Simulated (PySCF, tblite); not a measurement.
# BGeH₁₀O₃Si₂ radical, an adsorbate on a surface model as drawn (Ge site with back bonds O[SiH3], O[SiH3], O): infrared bands and interaction energy, part 3 of 3

tblite 0.8.0 and PySCF 2.14.0. Atoms count from 0, parts from 1.

## Step 7: Counterpoise and decomposition: BP86/STO-3G

Job settings and geometry (Å):

```
{"job": {"kind": "inter", "xc": "BP86", "basis": "STO-3G", "scf": {"diis": false, "max_cycle": 81}}, "charge": 0, "multiplicity": 2, "parts": [{"atoms": "0-12", "charge": 0, "multiplicity": 2}, {"atoms": "13-16", "charge": 0, "multiplicity": 1}]}
Ge    -0.716320     0.068936    -1.533682
O      0.950204     0.266612    -1.021600
Si     1.885308     0.972970     0.107711
O     -1.580775    -0.649330    -0.148953
Si    -2.072491    -0.266405     1.352616
O     -0.635225    -1.228984    -2.717217
H      1.407040     2.329900     0.394788
H      3.188075     0.966994    -0.554406
H      1.846166     0.156479     1.324241
H     -2.576780    -1.569903     1.788108
H     -0.953187     0.220360     2.163010
H     -3.125763     0.746952     1.263530
H     -1.367536    -1.845855    -2.695951
B     -1.624213     1.987484    -2.092871
H     -2.730932     1.633811    -2.303314
H     -1.449887     2.626896    -1.116675
H     -0.955856     2.245924    -3.030848
```

With the program's defaults for keys left out, this is: BP86/STO-3G interaction energy, counterpoise and uncorrected, gas phase.

The program printed:

```text
part 1, own basis, geometry of the cluster
final grid: 108120 points
cycle   1  E = -2851.5090638011  dE = -1.241e+00  |g| = 8.118e-01  |ddm| = 3.087e+00
cycle   2  E = -2797.8933545960  dE =  5.362e+01  |g| = 1.067e+01  |ddm| = 9.426e+00
cycle   3  E = -2829.5920959015  dE = -3.170e+01  |g| = 1.700e+00  |ddm| = 1.192e+01
cycle   4  E = -2751.0598295885  dE =  7.853e+01  |g| = 5.705e+00  |ddm| = 1.316e+01
cycle   5  E = -2830.5236615237  dE = -7.946e+01  |g| = 2.042e+00  |ddm| = 1.343e+01
cycle   6  E = -2749.7747602404  dE =  8.075e+01  |g| = 5.721e+00  |ddm| = 1.344e+01
cycle   7  E = -2831.0863364289  dE = -8.131e+01  |g| = 2.046e+00  |ddm| = 1.348e+01
cycle   8  E = -2747.3999228293  dE =  8.369e+01  |g| = 5.520e+00  |ddm| = 1.349e+01
cycle   9  E = -2831.2628873032  dE = -8.386e+01  |g| = 2.083e+00  |ddm| = 1.354e+01
cycle  10  E = -2747.1495004493  dE =  8.411e+01  |g| = 5.515e+00  |ddm| = 1.354e+01
[... 61 cycles left out ...]
cycle  72  E = -2747.1891947578  dE =  8.398e+01  |g| = 5.512e+00  |ddm| = 1.354e+01
cycle  73  E = -2831.1698670339  dE = -8.398e+01  |g| = 2.090e+00  |ddm| = 1.354e+01
cycle  74  E = -2747.1891947578  dE =  8.398e+01  |g| = 5.512e+00  |ddm| = 1.354e+01
cycle  75  E = -2831.1698670339  dE = -8.398e+01  |g| = 2.090e+00  |ddm| = 1.354e+01
cycle  76  E = -2747.1891947578  dE =  8.398e+01  |g| = 5.512e+00  |ddm| = 1.354e+01
cycle  77  E = -2831.1698670339  dE = -8.398e+01  |g| = 2.090e+00  |ddm| = 1.354e+01
cycle  78  E = -2747.1891947578  dE =  8.398e+01  |g| = 5.512e+00  |ddm| = 1.354e+01
cycle  79  E = -2831.1698670339  dE = -8.398e+01  |g| = 2.090e+00  |ddm| = 1.354e+01
cycle  80  E = -2747.1891947578  dE =  8.398e+01  |g| = 5.512e+00  |ddm| = 1.354e+01
cycle  81  E = -2831.1698670339  dE = -8.398e+01  |g| = 2.090e+00  |ddm| = 1.354e+01
SCF not converged, last energy = -2831.1698670339

part 2, own basis, geometry of the cluster
final grid: 27328 points
cycle   1  E = -26.2640759016  dE = -2.324e-01  |g| = 8.787e-02  |ddm| = 1.964e+00
cycle   2  E = -26.2655308333  dE = -1.455e-03  |g| = 6.628e-02  |ddm| = 2.368e-01
cycle   3  E = -26.2662775050  dE = -7.467e-04  |g| = 5.106e-02  |ddm| = 1.814e-01
cycle   4  E = -26.2666996812  dE = -4.222e-04  |g| = 3.969e-02  |ddm| = 1.404e-01
cycle   5  E = -26.2669507766  dE = -2.511e-04  |g| = 3.055e-02  |ddm| = 1.084e-01
cycle   6  E = -26.2670988726  dE = -1.481e-04  |g| = 2.363e-02  |ddm| = 8.369e-02
cycle   7  E = -26.2671869485  dE = -8.808e-05  |g| = 1.819e-02  |ddm| = 6.454e-02
cycle   8  E = -26.2672393792  dE = -5.243e-05  |g| = 1.404e-02  |ddm| = 4.976e-02
cycle   9  E = -26.2672703369  dE = -3.096e-05  |g| = 1.081e-02  |ddm| = 3.836e-02
cycle  10  E = -26.2672889200  dE = -1.858e-05  |g| = 8.341e-03  |ddm| = 2.957e-02
[... 12 cycles left out ...]
cycle  23  E = -26.2673158668  dE =  5.567e-09  |g| = 2.827e-04  |ddm| = 1.003e-03
cycle  24  E = -26.2673158965  dE = -2.970e-08  |g| = 2.179e-04  |ddm| = 7.727e-04
cycle  25  E = -26.2673158960  dE =  4.572e-10  |g| = 1.679e-04  |ddm| = 5.956e-04
cycle  26  E = -26.2673159084  dE = -1.240e-08  |g| = 1.295e-04  |ddm| = 4.591e-04
cycle  27  E = -26.2673159031  dE =  5.304e-09  |g| = 9.978e-05  |ddm| = 3.539e-04
cycle  28  E = -26.2673159127  dE = -9.518e-09  |g| = 7.691e-05  |ddm| = 2.728e-04
cycle  29  E = -26.2673159136  dE = -9.334e-10  |g| = 5.928e-05  |ddm| = 2.103e-04
cycle  30  E = -26.2673159141  dE = -5.545e-10  |g| = 4.569e-05  |ddm| = 1.621e-04
cycle  31  E = -26.2673159145  dE = -3.294e-10  |g| = 3.522e-05  |ddm| = 1.249e-04
cycle  32  E = -26.2673159147  dE = -1.957e-10  |g| = 2.715e-05  |ddm| = 9.627e-05
converged SCF energy = -26.2673159147

part 1, own basis, relaxed alone
final grid: 108120 points
cycle   1  E = -2851.4690304667  dE = -1.288e+00  |g| = 7.955e-01  |ddm| = 3.070e+00
cycle   2  E = -2791.4038224758  dE =  6.007e+01  |g| = 9.971e+00  |ddm| = 9.688e+00
cycle   3  E = -2829.6630062862  dE = -3.826e+01  |g| = 1.698e+00  |ddm| = 1.200e+01
cycle   4  E = -2750.0297528186  dE =  7.963e+01  |g| = 5.758e+00  |ddm| = 1.307e+01
cycle   5  E = -2831.1087965291  dE = -8.108e+01  |g| = 2.052e+00  |ddm| = 1.339e+01
cycle   6  E = -2746.6991755071  dE =  8.441e+01  |g| = 5.539e+00  |ddm| = 1.340e+01
cycle   7  E = -2831.2163748780  dE = -8.452e+01  |g| = 2.113e+00  |ddm| = 1.346e+01
cycle   8  E = -2746.4498812265  dE =  8.477e+01  |g| = 5.528e+00  |ddm| = 1.345e+01
cycle   9  E = -2831.2249949933  dE = -8.478e+01  |g| = 2.116e+00  |ddm| = 1.346e+01
cycle  10  E = -2746.4382568990  dE =  8.479e+01  |g| = 5.528e+00  |ddm| = 1.346e+01
[... 61 cycles left out ...]
cycle  72  E = -2746.4379951047  dE =  8.479e+01  |g| = 5.528e+00  |ddm| = 1.346e+01
cycle  73  E = -2831.2274367045  dE = -8.479e+01  |g| = 2.116e+00  |ddm| = 1.346e+01
cycle  74  E = -2746.4379951047  dE =  8.479e+01  |g| = 5.528e+00  |ddm| = 1.346e+01
cycle  75  E = -2831.2274367045  dE = -8.479e+01  |g| = 2.116e+00  |ddm| = 1.346e+01
cycle  76  E = -2746.4379951047  dE =  8.479e+01  |g| = 5.528e+00  |ddm| = 1.346e+01
cycle  77  E = -2831.2274367045  dE = -8.479e+01  |g| = 2.116e+00  |ddm| = 1.346e+01
cycle  78  E = -2746.4379951047  dE =  8.479e+01  |g| = 5.528e+00  |ddm| = 1.346e+01
cycle  79  E = -2831.2274367045  dE = -8.479e+01  |g| = 2.116e+00  |ddm| = 1.346e+01
cycle  80  E = -2746.4379951047  dE =  8.479e+01  |g| = 5.528e+00  |ddm| = 1.346e+01
cycle  81  E = -2831.2274367045  dE = -8.479e+01  |g| = 2.116e+00  |ddm| = 1.346e+01
SCF not converged, last energy = -2831.2274367045

part 2, own basis, relaxed alone
final grid: 27328 points
cycle   1  E = -26.2756036969  dE = -2.309e-01  |g| = 7.296e-02  |ddm| = 1.951e+00
cycle   2  E = -26.2765569274  dE = -9.532e-04  |g| = 4.869e-02  |ddm| = 1.854e-01
cycle   3  E = -26.2770111356  dE = -4.542e-04  |g| = 3.372e-02  |ddm| = 1.281e-01
cycle   4  E = -26.2772298035  dE = -2.187e-04  |g| = 2.343e-02  |ddm| = 8.890e-02
cycle   5  E = -26.2773347457  dE = -1.049e-04  |g| = 1.625e-02  |ddm| = 6.171e-02
cycle   6  E = -26.2773856926  dE = -5.095e-05  |g| = 1.129e-02  |ddm| = 4.284e-02
cycle   7  E = -26.2774099356  dE = -2.424e-05  |g| = 7.834e-03  |ddm| = 2.974e-02
cycle   8  E = -26.2774219514  dE = -1.202e-05  |g| = 5.440e-03  |ddm| = 2.065e-02
cycle   9  E = -26.2774274336  dE = -5.482e-06  |g| = 3.776e-03  |ddm| = 1.433e-02
cycle  10  E = -26.2774302917  dE = -2.858e-06  |g| = 2.621e-03  |ddm| = 9.950e-03
[... 3 cycles left out ...]
cycle  14  E = -26.2774326938  dE = -1.877e-07  |g| = 6.088e-04  |ddm| = 2.311e-03
cycle  15  E = -26.2774327293  dE = -3.559e-08  |g| = 4.226e-04  |ddm| = 1.604e-03
cycle  16  E = -26.2774327842  dE = -5.487e-08  |g| = 2.934e-04  |ddm| = 1.114e-03
cycle  17  E = -26.2774327801  dE =  4.087e-09  |g| = 2.037e-04  |ddm| = 7.731e-04
cycle  18  E = -26.2774327935  dE = -1.340e-08  |g| = 1.414e-04  |ddm| = 5.367e-04
cycle  19  E = -26.2774327919  dE =  1.605e-09  |g| = 9.817e-05  |ddm| = 3.726e-04
cycle  20  E = -26.2774327992  dE = -7.290e-09  |g| = 6.815e-05  |ddm| = 2.587e-04
cycle  21  E = -26.2774328001  dE = -8.912e-10  |g| = 4.731e-05  |ddm| = 1.796e-04
cycle  22  E = -26.2774328005  dE = -4.294e-10  |g| = 3.284e-05  |ddm| = 1.247e-04
cycle  23  E = -26.2774328007  dE = -2.070e-10  |g| = 2.280e-05  |ddm| = 8.654e-05
converged SCF energy = -26.2774328007
```

Run time: 2.5 min. Hardware: 1 thread of Intel Xeon Platinum 8375C at 2.90GHz, shared host; peak memory 0.62 GiB.

Diagnosis: The job runs 4 SCFs, and not all converged: the worst ends at a gradient of 2.1e+00 after 81 cycles. The remedy is to go back to the standard guess and DIIS. Numbers from the part that failed are no properties of the molecule.

## Step 8: Side by side

Energies in kcal/mol, with wall time:

| run | counterpoise | BSSE | electrostatic | Pauli | orbital | dispersion | time |
| --- | --- | --- | --- | --- | --- | --- | --- |
| PBE0-D3(BJ)/def2-SVP | -22.47 | 2.11 | -20.92 | 54.42 | -56.03 | -2.04 | 3 min |
| B3LYP-D3(BJ)/def2-SVP | -18.86 | 2.29 | -21.22 | 58.00 | -54.36 | -3.58 | 2.5 min |
| X3LYP-D3(BJ)/6-31G* | -17.51 | 3.01 | -20.78 | 55.03 | -51.21 | -3.57 | 2.3 min |

## Step 9: Results

This closing draws on all 3 parts.

| quantity | value |
| --- | --- |
| binding energy (GFN2-xTB) | -10.17 kcal/mol |
| strongest single infrared mode (GFN2-xTB) | 817 cm⁻¹ |
| interaction energy, counterpoise (PBE0-D3(BJ)/def2-SVP) | -22.47 kcal/mol |
| superposition error | 2.11 kcal/mol |
| binding energy (with deformation) | -19.23 kcal/mol |
| ΔG of binding, 298 K, 1 atm (xTB thermal terms) | -8.2 kcal/mol |
| range of the interaction energy over the runs of this table | -22.47 to -17.51 kcal/mol |
| runs | 6, of which 1 failed and 0 ended on unsound input |

In words: At its xTB geometry the search ends with the contact Ge0···B13 (bond, 2.19 Å); 4 starts can't prove it the lowest minimum. No mode is clearly imaginary at GFN2-xTB; the softest is at -4 cm⁻¹, numerical noise about zero. At this geometry Ge0 and B13 of different parts are bonded (2.19 Å), so this energy is that of a chemical bond rather than of a weak contact. Of the attraction, orbital 71 %, electrostatic 26 %, dispersion 3 %; Pauli repulsion takes back 54.42 kcal/mol. With harmonic xTB thermal terms the free energy of binding in the gas phase is about -8.2 kcal/mol; soft modes make that rough. The geometry is that of tight binding, not a minimum at this level, so the binding values are rough. A part relaxed alone lies 1.80 kcal/mol above its shape in the cluster: a higher conformer, or a shape from another level, so binding energies and changes on binding mix that in. The interaction energy runs from -22.47 (PBE0-D3(BJ)/def2-SVP) to -17.51 kcal/mol (X3LYP-D3(BJ)/6-31G*). A capped cluster stands for the solid here, so long-range fields and strain are missing, and bands or shifts of the capping hydrogens have no counterpart in it.
